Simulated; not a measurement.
# GaAs: single point, part 2 of 2

Aim: for GaAs, 2 runs in a chain (single point).

unnamed code; DFT HSE06, scalar-relativistic, plane waves, PAW. Earlier steps stand in the parts before.

## (3) Single point

Against the reference cell of the series, the cell is strained.

Input file input.yaml:

```yaml
crystal:
  lattice:
    - [0.0, 2.83356625, 2.8123675]
    - [2.83356625, 0.0, 2.8123675]
    - [2.83356625, 2.83356625, 0.0]
  atoms:
    - { symbol: Ga, position: [0.0, 0.0, 0.0] }
    - { symbol: As, position: [0.25, 0.25, 0.25] }
scf:
  occupations: { method: gaussian, width: 0.01 }
  n_extra_bands: 4
output:
  eigenvalues: true
  efg: { quadrupole_moments_barn: { Ga: 0.171, As: 0.314 } }
hamiltonian:
  xc: hse06
kpoints:
  mp_grid: { grid: [10, 10, 10] }
basis:
  ecutwfc: 600
```

On the command line:

```console
$ dft run input.yaml --threads 8 --pin off --max-ram 24576MiB --backend cpu --events-out ev --progress --plain --runs-dir out
```

Standard output:

```text
Warning: RAYON_NUM_THREADS=8 ignored (pool sized by the plan → 8); use --threads N
scf.n_extra_bands = 4 over 14 filled bands (N_el = 28.0): the run solves 18 bands
Engine: dft, x86_64-unknown-linux-gnu
Pseudopotentials: kind: paw
Pseudopotential: Ga, paw, valence charge 13, recommended cutoff 420 eV (normal), Ga.paw
Pseudopotential: As, paw, valence charge 15, recommended cutoff 420 eV (normal), As.paw
Functional definition: HSE06
  parameter a = 0.25
  parameter omega = 0.11/bohr
  exchange = pbe_x - a*pbe_x_sr(omega) + a*exact_x_sr(omega)
  correlation = pbe_c
Crystal: 2 atoms, lattice volume = 45.162 Å³
Basis set: ecut = 600 eV, 1463 PW (Γ)
Bands: 18, of which v1, the nominal top of the filled ones, is band 14 counted from 1 (13 counted from 0)
Symmetry: 8 space group operations
Space group: I-4m2 (ITA 119), of the structure as read, at distance tolerance 3.6e-5 Å
k-points: 102 of 1000 (time reversal used)
Non-local potential: Ga, projectors of the file, l = 0: 2, l = 1: 2, l = 2: 3, l = 3: 1
Non-local potential: As, projectors of the file, l = 0: 2, l = 1: 2, l = 2: 3, l = 3: 1
PAW form: soft (Blöchl's): semilocal exchange-correlation on the pseudo side does not see the compensation charge
PAW frozen core: Ga, regenerated for the run's functional, and the local potential with it (the file was generated under x = pbe(κ = 0.804, μ = 0.2195149727645171), c = pbe(β = 0.06672455060314922))
PAW frozen core: As, regenerated for the run's functional, and the local potential with it (the file was generated under x = pbe(κ = 0.804, μ = 0.2195149727645171), c = pbe(β = 0.06672455060314922))
PAW one-centre angular grid: Ga, 590 points (default); XC on 64 Gauss nodes
PAW one-centre angular grid: As, 590 points (default); XC on 64 Gauss nodes
Initial density: superposition of atomic densities (neutral atoms: chi_scale 0, normalization atom), corrected by the library's trained network
Initial wavefunctions: pseudopotential atomic-orbital guess
Functional: x = pbe(κ = 0.804, μ = 0.2195149727645171), c = pbe(β = 0.06672455060314922), warm-up for x = pbe(κ = 0.804, μ = 0.2195149727645171) + 0.25 (exact − pbe) at short range (hse, ω = 0.20786987370883472 Å⁻¹), c = pbe(β = 0.06672455060314922); HSE06 as pw.x's `hse` composes it (authors' and Libxc's form: `xc: wpbeh`)
SCF iter   1: F=—  HF=-8639.840997 eV  |F-HF|=—  |Δ(HF+E_count)|=         —  Δρ=1.86e-3  dr2=2.98e-3  ethr=1.77e-3  ⟨swp⟩=6.2  Hψ=7180  notcnv=0
preconditioner: auto → none  [insulator: Δε(μ)=0.484 eV  Ē_g=15.497 eV  σ=0.010 eV  W_gap=1.00  n_scr=14 (ndim 8)  ℏωp=23.4 eV  f_vac=0.089  D(μ)=0.00/eV (n_scr^D=0)]
iter 2 solved again at ethr=7.14e-7 eV; its pass at ethr=1.06e-5 eV (dr2=2.00e-4 eV) is discarded
SCF iter   2: F=—  HF=-8639.840429 eV  |F-HF|=—  |Δ(HF+E_count)|=   5.68e-4  Δρ=5.60e-4  dr2=2.03e-4  ethr=7.14e-7  ⟨swp⟩=3.4  Hψ=8902  notcnv=0
SCF iter   3: F=—  HF=-8639.840416 eV  |F-HF|=—  |Δ(HF+E_count)|=   1.34e-5  Δρ=3.00e-4  dr2=4.46e-5  ethr=7.14e-7  ⟨swp⟩=4.0  Hψ=5063  notcnv=0
SCF iter   4: F=-8639.840436 eV  HF=-8639.840437 eV  |F-HF|=1.37e-6  |Δ(HF+E_count)|=   2.14e-5  Δρ=1.29e-4  dr2=1.05e-5  ethr=1.59e-7  ⟨swp⟩=3.1  Hψ=3934  notcnv=0
SCF 1 stopped early in 4 iterations: F = -8639.840436 eV  dr2 = 1.05e-5
Initial density: handed on by an earlier stage of this run
Initial wavefunctions: those handed on with the density
Functional: x = pbe(κ = 0.804, μ = 0.2195149727645171) + 0.25 (exact − pbe) at short range (hse, ω = 0.20786987370883472 Å⁻¹), c = pbe(β = 0.06672455060314922); HSE06 as pw.x's `hse` composes it (authors' and Libxc's form: `xc: wpbeh`)
Exchange kernel: α = 0.2500, screened, ω = 0.2079 Å⁻¹, Wigner–Seitz truncation, v(0) = 1046.9322 eV·Å³, q-mesh 10×10×10, nearest image of the exchange supercell L = 39.92 Å, pair-density grid 18×18×18, without the augmentation charges, whose exchange is taken in its separable form by FFT convolution over the k-point mesh (sized by the pseudopotential files, 27×27×27 at the most), smooth part of the exact exchange by density-matrix convolution
Frozen-core exchange: fock
SCF iter   1: F=—  HF=-8641.617261 eV  |F-HF|=—  |Δ(HF+E_count)|=         —  Δρ=1.31e-2  dr2=2.97e-2  ethr=3.76e-7  ⟨swp⟩=6.3  Hψ=9486  notcnv=0
preconditioner: auto → none  [insulator: Δε(μ)=1.269 eV  Ē_g=18.196 eV  σ=0.010 eV  W_gap=1.00  n_scr=14 (ndim 8)  ℏωp=23.4 eV  f_vac=0.081  D(μ)=0.00/eV (n_scr^D=0)]
SCF iter   2: F=—  HF=-8641.598142 eV  |F-HF|=—  |Δ(HF+E_count)|=   1.91e-2  Δρ=2.99e-3  dr2=2.44e-3  ethr=3.76e-7  ⟨swp⟩=5.0  Hψ=7394  notcnv=0
SCF iter   3: F=—  HF=-8641.607481 eV  |F-HF|=—  |Δ(HF+E_count)|=   9.34e-3  Δρ=3.29e-3  dr2=1.61e-3  ethr=3.76e-7  ⟨swp⟩=4.1  Hψ=7058  notcnv=0
SCF iter   4: F=—  HF=-8641.607325 eV  |F-HF|=—  |Δ(HF+E_count)|=   1.56e-4  Δρ=1.16e-3  dr2=2.63e-4  ethr=3.76e-7  ⟨swp⟩=4.0  Hψ=5637  notcnv=0
SCF iter   5: F=—  HF=-8641.607339 eV  |F-HF|=—  |Δ(HF+E_count)|=   1.35e-5  Δρ=3.89e-5  dr2=1.74e-5  ethr=3.76e-7  ⟨swp⟩=2.6  Hψ=3334  notcnv=0
SCF iter   6: F=—  HF=-8641.607550 eV  |F-HF|=—  |Δ(HF+E_count)|=   2.11e-4  Δρ=2.18e-4  dr2=8.87e-6  ethr=3.68e-9  ⟨swp⟩=4.8  Hψ=6667  notcnv=0
SCF iter   7: F=-8641.607542 eV  HF=-8641.607543 eV  |F-HF|=2.85e-7  |Δ(HF+E_count)|=   7.18e-6  Δρ=1.79e-5  dr2=2.76e-7  ethr=3.68e-9  ⟨swp⟩=4.0  Hψ=4855  notcnv=0
SCF 2 stopped early in 7 iterations: F = -8641.607542 eV  dr2 = 2.76e-7
hybrid outer 1: dexx = +1.087e-2 eV, tail = 5.87e-5 eV
Exchange kernel: α = 0.2500, screened, ω = 0.2079 Å⁻¹, Wigner–Seitz truncation, v(0) = 1046.9322 eV·Å³, q-mesh 10×10×10, nearest image of the exchange supercell L = 39.92 Å, pair-density grid 18×18×18, without the augmentation charges, whose exchange is taken in its separable form by FFT convolution over the k-point mesh (sized by the pseudopotential files, 27×27×27 at the most), smooth part of the exact exchange by density-matrix convolution
Frozen-core exchange: fock
SCF iter   1: F=—  HF=-8641.607554 eV  |F-HF|=—  |Δ(HF+E_count)|=         —  Δρ=7.30e-5  dr2=2.18e-6  ethr=1.05e-6  ⟨swp⟩=3.8  Hψ=4126  notcnv=0
preconditioner: auto → none  [insulator: Δε(μ)=1.378 eV  Ē_g=18.027 eV  σ=0.010 eV  W_gap=1.00  n_scr=14 (ndim 8)  ℏωp=23.4 eV  f_vac=0.080  D(μ)=0.00/eV (n_scr^D=0)]
SCF iter   2: F=—  HF=-8641.607555 eV  |F-HF|=—  |Δ(HF+E_count)|=   9.61e-7  Δρ=3.26e-5  dr2=3.84e-7  ethr=6.01e-9  ⟨swp⟩=4.0  Hψ=6120  notcnv=0
SCF iter   3: F=-8641.607556 eV  HF=-8641.607556 eV  |F-HF|=5.98e-8  |Δ(HF+E_count)|=   9.21e-7  Δρ=1.36e-5  dr2=8.34e-8  ethr=8.30e-10  ⟨swp⟩=3.2  Hψ=4834  notcnv=0  defer=2
SCF 3 converged in 3 iterations: F = -8641.607556 eV  dr2 = 8.34e-8
hybrid outer 2: dexx = +1.180e-6 eV, tail = 2.87e-7 eV, Δε = 2.93e-3 eV (about 2.96e-4 eV left of the loop's levels)
hybrid SCF converged: 2 outer / 10 inner (+4 warm-up), last move |dexx| = 1.18e-6 eV, tail = 2.87e-7 eV
Stability not checked: this state was not tested for a lower state beside it, because the functional holds exact exchange (a hybrid, or Hartree-Fock), whose exchange loop this test does not read (fock_operator; see scf.lower_state_search)
Free energy (F): -8641.607556 eV
Frozen-core exchange: fock
Harris-Foulkes:  -8641.607556 eV  (|F-HF|=5.98e-8)
Internal energy: -8641.607556 eV  (E = F + TS)
E sigma→0 (E₀):  -8641.607556 eV
Fermi energy:    8.503145 eV
--- Per-component energies (eV) ---
  E_band       = -387.696617
  E_kinetic    = 217.508071
  E_local      = -3919.440548  (includes V_loc(G=0)·N_el)
  E_nonlocal   = -244.052835
  E_hartree    = 1979.555250
  E_xc         = -119.366323
  E_vxc        = -109.978487  (∫ρ·V_xc dr)
  E_exx        = -109.356984  (= α·E_x^exact, valence–valence)
  E_paw        = -3746.704278  (= ΣΔE_a)
  E_vpaw       = -72.133260  (= ΣTr[D̂ρ^β])
  E_aug_tail   = -0.000003  (compensation charges beyond the density's cutoff)
  E_ewald      = -2699.101907
  E_core_change = -0.647998  (= ΣΔE_core)
  E_smearing   = -0.000000  (= −TS)
  E_closure    = 0.000000  (closes the sum)
  Σ components = -8641.607556   (vs F -8641.607556, Δ=-1.82e-12)
--- PAW observables at the nuclei: V_zz in 10²¹ V/m², potentials from the cell's mean, atoms counted from 1 ---
  atom   1  Ga V_zz =    +0.152499   η = 0.0000   by run symmetry: allowed   C_q = +0.6305 MHz
            electrostatic potential = -4131.535357 V   contact ρ = none
  atom   2  As V_zz =    -0.189574   η = 0.0000   by run symmetry: allowed   C_q = -1.4393 MHz
            electrostatic potential = -4515.172989 V   contact ρ = none
--- Band table (eV; the first three rows and the last of 102) ---
  k-point 0: bands = ["-30.7877", "-30.7870", "-30.7870", "-30.7761", "-30.7753", "-9.6488", "-9.6488", "-9.6470", "-9.5679", "-9.5663", "-6.1820", "7.7683", "7.7683", "7.8137", "9.1926", "12.3022", "12.3217", "12.3217"]
  k-point 1: bands = ["-30.7876", "-30.7870", "-30.7870", "-30.7761", "-30.7753", "-9.6535", "-9.6467", "-9.6454", "-9.5680", "-9.5664", "-6.0560", "6.3274", "7.5992", "7.6342", "10.0605", "12.5418", "12.5721", "12.5846"]
  k-point 2: bands = ["-30.7875", "-30.7869", "-30.7868", "-30.7761", "-30.7753", "-9.6669", "-9.6414", "-9.6402", "-9.5682", "-9.5665", "-5.6915", "4.3286", "7.2273", "7.2723", "10.1751", "13.0559", "13.0592", "13.8509"]
  k-point 101: bands = ["-30.7884", "-30.7853", "-30.7853", "-30.7757", "-30.7752", "-9.7301", "-9.6041", "-9.6041", "-9.5905", "-9.5555", "-3.4129", "0.4209", "4.8320", "4.8320", "9.8039", "10.0498", "19.3112", "19.3112"]
```

Wall time 43 s (8 threads of Intel Xeon Platinum 8259CL at 2.50GHz (Skylake/Cascade Lake), shared host); peak memory 11 GiB.

## (4) The runs side by side

What follows sums up all 2 parts.

```
step  volume (Å³/atom)  pressure (GPa)  energy above the lowest (meV/atom)  gap on the mesh (eV)  time
   2             22.58             n/a                                 0.0                  1.39  43 s
   3             22.58             n/a                                 0.0                  1.38  43 s
```

What this shows: The values hold for the settings typed; their convergence was not tested in this session.
